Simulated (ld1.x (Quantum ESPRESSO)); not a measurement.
# Pseudopotential generation for Ni: TM, PBEsol

Aim: build the potential from the settings below, then test how well it stands in for the atom: other configurations, scattering, ghost states and the plane-wave cutoff that it needs.

Program: ld1.x (Quantum ESPRESSO) 7.5. Reference atom: PBEsol, scalar-relativistic, spherical and spin-unpolarised. All values are calculated.

**1. Starting point**

The settings as typed:

* element: nickel (Ni, Z = 28)
* type: norm-conserving Troullier–Martins (Kleinman–Bylander form)
* frozen core: [Ar]
* valence charge: 10
* reference configuration: 3d8 4s2 4p0
* partial waves: 4s (bound): rc 1.85 bohr; 4p (bound, empty): rc 3.05 bohr; 3d (bound): rc 0.75 bohr
* local potential: all-electron potential smoothed inside 0.85 bohr (lloc = -2)
* core correction: a·sin(br)/r model core, default radius (core density twice the valence density)

**2. The generation run**

Ni.in reads:

```
 &input
   title='Ni', zed=28., rel=1, dft='PBESOL', iswitch=3,
   config='[Ar] 3d8 4s2 4p0',
   nld=3, rlderiv=3.30, eminld=-3.0, emaxld=5.0, deld=0.02
 /
 &inputp
   pseudotype=2, tm=.true., lloc=-2, rcloc=0.85,
   nlcc=.true.,
   file_pseudopw='Ni.UPF', file_wfcaegen='ae.wfc', file_wfcncgen='nc.wfc', file_beta='beta', file_chi='chi'
 /
3
4S  1  0   2.00   0.00  1.85  1.85  0.0
4P  2  1   0.00   0.00  3.05  3.05  0.0
3D  3  2   8.00   0.00  0.75  0.75  0.0
 &test
   configts(1)='3d8 4s2 4p0'
 /
```

Run with:

```bash
ld1.x < Ni.in > Ni.out
```

What the program wrote to Ni.out (without the banner and most projector matrices):

```text
     Program LD1 v.7.5
     --------------------------- All-electron run ----------------------------

     Ni
     scalar relativistic calculation

     atomic number is 28.00
     dft =PBESOL   lsd =0 sic =0 latt =0  beta=0.20 tr2=1.0E-14
     Exchange-correlation= PBESOL
                           (   1   4  10   8   0   0   0)
     mesh =1195 r(mesh) =  98.77016 a.u. xmin = -7.00 dx = 0.01250
     1 Ry =  13.60569312 eV, c = 137.03599908

     n l     nl                  e(Ry)          e(Ha)          e(eV)
     1 0     1S 1( 2.00)      -603.0081      -301.5041     -8204.3437
     2 0     2S 1( 2.00)       -72.0919       -36.0459      -980.8602
     2 1     2P 1( 6.00)       -62.0452       -31.0226      -844.1684
     3 0     3S 1( 2.00)        -8.1420        -4.0710      -110.7772
     3 1     3P 1( 6.00)        -5.2371        -2.6186       -71.2545
     3 2     3D 1( 8.00)        -0.6542        -0.3271        -8.9004
     4 0     4S 1( 2.00)        -0.4162        -0.2081        -5.6621
     4 1     4P 1( 0.00)        -0.0876        -0.0438        -1.1922

     final scf error:  5.1E-15 reached in  39 iterations

     Etot =   -3038.473244 Ry,   -1519.236622 Ha,  -41340.534517 eV

     Ekin =    3080.334450 Ry,    1540.167225 Ha,   41910.085242 eV
     Encl =   -7295.645835 Ry,   -3647.822917 Ha,  -99262.318363 eV
     Eh   =    1300.641018 Ry,     650.320509 Ha,   17696.122551 eV
     Exc  =    -123.802877 Ry,     -61.901438 Ha,   -1684.423945 eV

     normalization and overlap integrals

     s(1S/1S) =  1.000000  <r> =   0.0541  <r2> =    0.0039  r(max) =   0.0353
     s(2S/2S) =  1.000000  <r> =   0.2451  <r2> =    0.0709  r(max) =   0.2055
     s(2P/2P) =  1.000000  <r> =   0.2154  <r2> =    0.0570  r(max) =   0.1641
     s(3S/3S) =  1.000000  <r> =   0.7406  <r2> =    0.6339  r(max) =   0.6410
     s(3P/3P) =  1.000000  <r> =   0.7790  <r2> =    0.7171  r(max) =   0.6491
     s(3D/3D) =  1.000000  <r> =   1.0113  <r2> =    1.3894  r(max) =   0.6252
     s(4S/4S) =  1.000000  <r> =   2.7945  <r2> =    9.1358  r(max) =   2.2374
     s(4P/4P) =  1.000000  <r> =   4.3319  <r2> =   22.9842  r(max) =   3.1355

     ------------------------ End of All-electron run ------------------------

     --------------------- Generating NC pseudopotential ---------------------

      Generating local potential from pseudized AE potential:
      Matching radius rcloc =   0.8500
      Enforcing V''(0)=0 (lloc=-2)

      Local pseudo, rcloc= 0.855 Estimated cut-off energy=    42.93 Ry

      Computing core charge for nlcc:

       r > 0.39 : true rho core
       r < 0.39 : rho core = a sin(br)/r    a=  34.17  b=   5.69

      Integrated core pseudo-charge :  10.23

      Wfc   4S  rcut= 1.855  Using Troullier-Martins method

      Wfc   4P  rcut= 3.058  Using Troullier-Martins method

      Wfc   3D  rcut= 0.754  Using Troullier-Martins method

     ------------------- End of pseudopotential generation -------------------

     [... the all-electron block is printed once more ...]


     Computing logarithmic derivative in   3.31701
     Computing logarithmic derivative in   3.31701
     Computing the partial wave expansion
     R is outside the sphere for l=    0 j= 0.00
     R is outside the sphere for l=    1 j= 0.00
     R is outside the sphere for l=    2 j= 0.00

     ---------------------- Testing the pseudopotential ----------------------

     Ni
     scalar relativistic calculation

     atomic number is 28.00   valence charge is 10.00
     dft =PBESOL   lsd =0 sic =0 latt =0  beta=0.20 tr2=1.0E-14
     mesh =1195 r(mesh) =  98.77016 xmin = -7.00 dx = 0.01250

     n l     nl             e AE (Ry)        e PS (Ry)    De AE-PS (Ry)
     3 2     3D   1( 8.00)       -0.65417       -0.65407       -0.00010
     1 0     4S   1( 2.00)       -0.41616       -0.41616        0.00000
     2 1     4P   1( 0.00)       -0.08762       -0.08762        0.00000

     eps = 5.5E-16  iter =  7

     Etot =   -3038.473244 Ry,   -1519.236622 Ha,  -41340.534517 eV
     Etotps =  -100.518234 Ry,     -50.259117 Ha,   -1367.620249 eV

     Ekin =     137.115334 Ry,      68.557667 Ha,    1865.549157 eV
     Encl =    -220.078848 Ry,    -110.039424 Ha,   -2994.325266 eV
     Ehrt =      74.094290 Ry,      37.047145 Ha,    1008.104173 eV
     Ecxc =     -41.435260 Ry,     -20.717630 Ha,    -563.755435 eV
     (Ecc =     -22.195697 Ry,     -11.097848 Ha,    -301.987841 eV)
     Epseu=     -50.213750 Ry,     -25.106875 Ha,    -683.192878 eV

     ---------------------- End of pseudopotential test ----------------------
```

Run time: 1.5 s. Hardware: 1 thread of Neoverse-V1, shared host. (Generation and the later configuration tests together.)

Partial waves on a coarse radial grid (AE all-electron, PS pseudo):

```tsv
r (bohr)	4s AE	4s PS	4p AE	4p PS
0.152	0.1645	0.0210	0.0944	0.0031
0.305	-0.0241	0.0441	-0.0404	0.0124
0.458	-0.2414	0.0714	-0.1495	0.0278
0.610	-0.2654	0.1052	-0.1655	0.0488
0.762	-0.1601	0.1481	-0.1201	0.0751
0.915	-0.0039	0.2026	-0.0466	0.1063
1.068	0.1552	0.2692	0.0344	0.1417
1.220	0.2948	0.3450	0.1121	0.1801
1.372	0.4087	0.4248	0.1827	0.2206
1.525	0.4971	0.5000	0.2451	0.2623
1.678	0.5614	0.5616	0.2988	0.3035
1.830	0.6050	0.6050	0.3439	0.3424
1.982	0.6316	0.6316	0.3815	0.3780
2.135	0.6444	0.6444	0.4126	0.4094
2.288	0.6460	0.6460	0.4376	0.4355
2.440	0.6388	0.6388	0.4570	0.4560
2.592	0.6248	0.6248	0.4716	0.4713
2.745	0.6054	0.6054	0.4821	0.4820
2.898	0.5822	0.5822	0.4887	0.4887
3.050	0.5564	0.5564	0.4920	0.4920
3.202	0.5288	0.5288	0.4925	0.4925
3.355	0.5000	0.5000	0.4905	0.4905
3.508	0.4708	0.4708	0.4863	0.4863
3.660	0.4418	0.4418	0.4804	0.4804
3.812	0.4133	0.4133	0.4730	0.4730
3.965	0.3854	0.3854	0.4643	0.4643
```

**3. Testing the new file in other configurations**

Ni.test.in reads:

```
 &input
   title='Ni', zed=28., rel=1, dft='PBESOL', iswitch=2,
   config='[Ar] 3d8 4s2 4p0'
 /
 &test
   file_pseudo='Ni.UPF', nconf=8,
   configts(1)='3d8 4s2 4p0',
   configts(2)='3d8 4s1 4p0',
   configts(3)='3d8 4s0 4p0',
   configts(4)='3d7 4s0 4p0',
   configts(5)='3d8 4s1 4p1',
   configts(6)='3d6 4s0 4p0',
   configts(7)='3d8 4s0 4p2',
   configts(8)='3d8.5 4s1.5 4p0'
 /
```

Run with:

```bash
ld1.x < Ni.test.in > Ni.test.out
```

Ni.test.out, the pseudopotential blocks, each with the warnings that came before it:

```text
     ---------------------- Testing the pseudopotential ----------------------

     Ni
     scalar relativistic calculation

     atomic number is 28.00   valence charge is 10.00
     dft =PBESOL   lsd =0 sic =0 latt =0  beta=0.20 tr2=1.0E-14
     mesh =1195 r(mesh) =  98.77016 xmin = -7.00 dx = 0.01250

     n l     nl             e AE (Ry)        e PS (Ry)    De AE-PS (Ry)
     3 2     3D   1( 8.00)       -0.65417       -0.65407       -0.00010
     1 0     4S   1( 2.00)       -0.41616       -0.41616        0.00000
     2 1     4P   1( 0.00)       -0.08762       -0.08762        0.00000

     eps = 1.8E-15  iter =  6

     Etot =   -3038.473244 Ry,   -1519.236622 Ha,  -41340.534517 eV
     Etotps =  -100.518235 Ry,     -50.259117 Ha,   -1367.620254 eV

     Ekin =     137.115333 Ry,      68.557666 Ha,    1865.549143 eV
     Encl =    -220.078848 Ry,    -110.039424 Ha,   -2994.325268 eV
     Ehrt =      74.094290 Ry,      37.047145 Ha,    1008.104177 eV
     Ecxc =     -41.435260 Ry,     -20.717630 Ha,    -563.755435 eV
     (Ecc =     -22.195697 Ry,     -11.097848 Ha,    -301.987841 eV)
     Epseu=     -50.213750 Ry,     -25.106875 Ha,    -683.192871 eV

     ---------------------- End of pseudopotential test ----------------------

     ---------------------- Testing the pseudopotential ----------------------

     Ni
     [...]
     n l     nl             e AE (Ry)        e PS (Ry)    De AE-PS (Ry)
     3 2     3D   1( 8.00)       -1.31961       -1.31512       -0.00449
     1 0     4S   1( 1.00)       -0.96845       -0.97002        0.00158
     2 1     4P   1( 0.00)       -0.55314       -0.55587        0.00274

     eps = 9.9E-15  iter =  7

     Etot =   -3037.787020 Ry,   -1518.893510 Ha,  -41331.197968 eV
     Etotps =   -99.831326 Ry,     -49.915663 Ha,   -1358.274391 eV
     dEtot_ae =       0.686224 Ry
     dEtot_ps =       0.686908 Ry,   Delta E=      -0.000685 Ry

     [...]
     ---------------------- End of pseudopotential test ----------------------

     ---------------------- Testing the pseudopotential ----------------------

     Ni
     [...]
     n l     nl             e AE (Ry)        e PS (Ry)    De AE-PS (Ry)
     3 2     3D   1( 8.00)       -2.08291       -2.07325       -0.00966  !
     1 0     4S   1( 0.00)       -1.57641       -1.58259        0.00618  !
     2 1     4P   1( 0.00)       -1.08772       -1.11309        0.02537  !

     eps = 3.4E-17  iter =  9

     Etot =   -3036.518386 Ry,   -1518.259193 Ha,  -41313.937317 eV
     Etotps =   -98.559027 Ry,     -49.279514 Ha,   -1340.963878 eV
     dEtot_ae =       1.954858 Ry
     dEtot_ps =       1.959207 Ry,   Delta E=      -0.004349 Ry

     [...]
     ---------------------- End of pseudopotential test ----------------------

     Warning: n=2, l=1 expected 0 nodes, found 1
     ---------------------- Testing the pseudopotential ----------------------

     Ni
     [...]
     n l     nl             e AE (Ry)        e PS (Ry)    De AE-PS (Ry)
     3 2     3D   1( 7.00)       -3.45662       -3.48062        0.02400  !
     1 0     4S   1( 0.00)       -2.43992       -2.44243        0.00251
     2 1     4P   1( 0.00)       -1.84973       -1.84973        0.00000

     eps = 7.0E-15  iter =  9

     Etot =   -3033.766837 Ry,   -1516.883419 Ha,  -41276.500594 eV
     Etotps =   -95.803441 Ry,     -47.901720 Ha,   -1303.472217 eV
     dEtot_ae =       4.706407 Ry
     dEtot_ps =       4.714794 Ry,   Delta E=      -0.008387 Ry

     [...]
     ---------------------- End of pseudopotential test ----------------------

     ---------------------- Testing the pseudopotential ----------------------

     Ni
     [...]
     n l     nl             e AE (Ry)        e PS (Ry)    De AE-PS (Ry)
     3 2     3D   1( 8.00)       -0.79571       -0.79166       -0.00404
     1 0     4S   1( 1.00)       -0.50666       -0.50637       -0.00028
     2 1     4P   1( 1.00)       -0.15516       -0.15506       -0.00010

     eps = 2.8E-15  iter = 11

     Etot =   -3038.132919 Ry,   -1519.066460 Ha,  -41335.904168 eV
     Etotps =  -100.177890 Ry,     -50.088945 Ha,   -1362.989632 eV
     dEtot_ae =       0.340324 Ry
     dEtot_ps =       0.340344 Ry,   Delta E=      -0.000020 Ry

     [...]
     ---------------------- End of pseudopotential test ----------------------

     Warning: n=1, l=0 expected 0 nodes, found 1
     ---------------------- Testing the pseudopotential ----------------------

     Ni
     [...]
     n l     nl             e AE (Ry)        e PS (Ry)    De AE-PS (Ry)
     3 2     3D   1( 6.00)       -5.02992       -5.13036        0.10044  !
     1 0     4S   1( 0.00)       -3.40905       -3.99412        0.58507  !
     2 1     4P   1( 0.00)       -2.72761       -2.72761        0.00000

     eps = 2.0E-15  iter =  7

     Etot =   -3029.539189 Ry,   -1514.769595 Ha,  -41218.980514 eV
     Etotps =   -91.517051 Ry,     -45.758525 Ha,   -1245.152908 eV
     dEtot_ae =       8.934054 Ry
     dEtot_ps =       9.001184 Ry,   Delta E=      -0.067129 Ry

     [...]
     ---------------------- End of pseudopotential test ----------------------

     ---------------------- Testing the pseudopotential ----------------------

     Ni
     [...]
     n l     nl             e AE (Ry)        e PS (Ry)    De AE-PS (Ry)
     3 2     3D   1( 8.00)       -0.91605       -0.90271       -0.01334  !
     1 0     4S   1( 0.00)       -0.57760       -0.57514       -0.00245
     2 1     4P   1( 2.00)       -0.20744       -0.20652       -0.00092

     eps = 2.1E-15  iter = 12

     Etot =   -3037.771887 Ry,   -1518.885944 Ha,  -41330.992073 eV
     Etotps =   -99.817570 Ry,     -49.908785 Ha,   -1358.087221 eV
     dEtot_ae =       0.701357 Ry
     dEtot_ps =       0.700665 Ry,   Delta E=       0.000692 Ry

     [...]
     ---------------------- End of pseudopotential test ----------------------

     ---------------------- Testing the pseudopotential ----------------------

     Ni
     [...]
     n l     nl             e AE (Ry)        e PS (Ry)    De AE-PS (Ry)
     3 2     3D   1( 8.50)       -0.48586       -0.47898       -0.00689  !
     1 0     4S   1( 1.50)       -0.37127       -0.37367        0.00240
     2 1     4P   1( 0.00)       -0.06830       -0.06932        0.00102

     eps = 2.0E-15  iter = 11

     Etot =   -3038.560536 Ry,   -1519.280268 Ha,  -41341.722182 eV
     Etotps =  -100.602893 Ry,     -50.301446 Ha,   -1368.772089 eV
     dEtot_ae =      -0.087292 Ry
     dEtot_ps =      -0.084658 Ry,   Delta E=      -0.002634 Ry

     [...]
     ---------------------- End of pseudopotential test ----------------------
```

Excitation and ionisation energies from 3d8 4s2 4p0, with the error of the potential. A star marks tests that logged a warning.

```csv
valence configuration,charge,ΔE all-electron (eV),error AE − PS (meV)
3d8 4s1 4p0,+1,9.337,-9.3
3d8 4s0 4p0,+2,26.597,-59
3d7 4s0 4p0 *,+3,64.034,-114
3d8 4s1 4p1,0,4.630,-0.3
3d6 4s0 4p0 *,+4,121.554,-913
3d8 4s0 4p2,0,9.542,+9.4
3d8.5 4s1.5 4p0,0,-1.188,-36
```

**4. Does it scatter like the atom?**

Taken from the files of the generation run. The phase is arctan(r·u′/u) with u = r·R, unwrapped, with energies in Ry. A pole is an energy at which the radial function vanishes at the test radius. The pseudo phase is shifted by a multiple of π to meet the all-electron one at the reference energy. Levels narrower than the energy grid can be missing from the poles. The last column is the largest difference on the grid between −1 and +1 Ry.

```tsv
channel	radius (bohr)	reference (Ry)	poles AE	poles PS	window around the reference with phases within 0.05 rad (Ry)	largest difference near zero (rad)
s	3.32	-0.42	0.16, 4.54	0.15, 4.22	below 1.6	0.004
p	3.32	-0.09	0.90	0.49, 1.03	below 0.4	3.099
d	3.32	-0.65	-0.63, 2.27	-0.63, 2.27	below 4.1	0.004
```

Phases (rad) along the scan:

```tsv
E (Ry)	p AE	p PS	s AE	s PS
-3.00	1.387	1.387	1.378	1.378
-2.52	1.368	1.368	1.355	1.355
-2.04	1.342	1.341	1.320	1.320
-1.56	1.301	1.300	1.258	1.258
-1.08	1.227	1.226	1.106	1.106
-0.60	1.042	1.040	0.103	0.102
-0.12	0.051	0.051	-1.417	-1.418
0.36	-1.303	-1.338	-1.638	-1.639
0.84	-1.553	-4.652	-1.762	-1.765
1.32	-1.670	-4.779	-1.928	-1.942
1.80	-1.784	-4.877	-2.417	-2.519
2.28	-1.995	-5.019	-3.903	-4.035
2.76	-2.881	-5.425	-4.413	-4.458
3.24	-4.208	-6.943	-4.564	-4.592
3.72	-4.494	-7.537	-4.638	-4.662
4.20	-4.598	-7.695	-4.686	-4.710
4.68	-4.656	-7.769	-4.723	-4.753
```

**5. Cutoff and ghost test in a Bessel basis**

This step uses the generator's waves and projectors in a separate script. Basis: spherical Bessel functions vanishing at 20 bohr, q² up to the cutoff; potential fixed at the reference.

All-electron valence levels (Ry): 4s -0.4162, 4p -0.0876, 3d -0.6542. The lowest levels of each channel (Ry) by cutoff; the last column sums, over occupied levels, occupation times the distance from the level at 400 Ry. A positive value at high cutoff is not a bound level.

```tsv
cutoff (Ry)	s #1	s #2	p #1	d #1	f #1	Σ f·Δε (mRy)
8	-0.4108	0.0064	-0.0874	0.0637	0.1135	5751.0
18	-4.0682	-0.4140	-0.0876	0.0633	0.1135	5741.4
35	-6.3781	-0.4161	-0.0876	0.0627	0.1135	5732.9
55	-6.6856	-0.4162	-0.0876	0.0617	0.1135	5724.2
90	-6.7037	-0.4162	-0.0876	0.0445	0.1135	5587.3
140	-6.7054	-0.4162	-0.0876	-0.2839	0.1135	2959.9
230	-6.7056	-0.4162	-0.0876	-0.6218	0.1135	256.4
400	-6.7056	-0.4162	-0.0876	-0.6539	0.1135	0.0
```

The sum stays within 10 mRy only somewhere over 300 Ry and within 1 mRy only somewhere over 300 Ry. The sum leaves out empty levels, which can need more. Ghost test: ghost state, bound below the all-electron valence or empty levels of the same l: s at -91.2 eV.

**6. Results**

| quantity | value |
| --- | --- |
| cutoffs for 10 and 1 mRy, occupied levels | over 300 Ry and over 300 Ry |
| bound ghosts | s at -91.23 eV |
| largest test error (AE − PS) | -913 meV, for 3d6 4s0 4p0 (one of 2 tests with a warning) |
| largest phase difference near zero energy, channels read | 3.099 rad |

In words: A bound ghost (s) makes it unfit for use: electrons can fall into a state that the atom doesn't have. By total energies transferability is poor: the largest error is 913 meV on 121.6 eV, for 3d6 4s0 4p0. That test lies far up in energy; among those under 40 eV, nearer to bonding, the largest error is 59 meV. It counts as very hard, with over 300 Ry needed at the looser tolerance. The slowest occupied level is 3d: taken alone it needs over 300 Ry to come within 1 mRy, against 25 Ry for 4s. Near zero energy the largest phase difference among the channels read is 3.10 rad, in the p channel. A step near π is an extra or missing state, not a misfit of shape. The pseudo curves have a pole with no partner nearby in the atom's: p at 0.49 Ry. At positive energy that is a spurious or a displaced resonance. All of this concerns the isolated atom, not yet a solid.
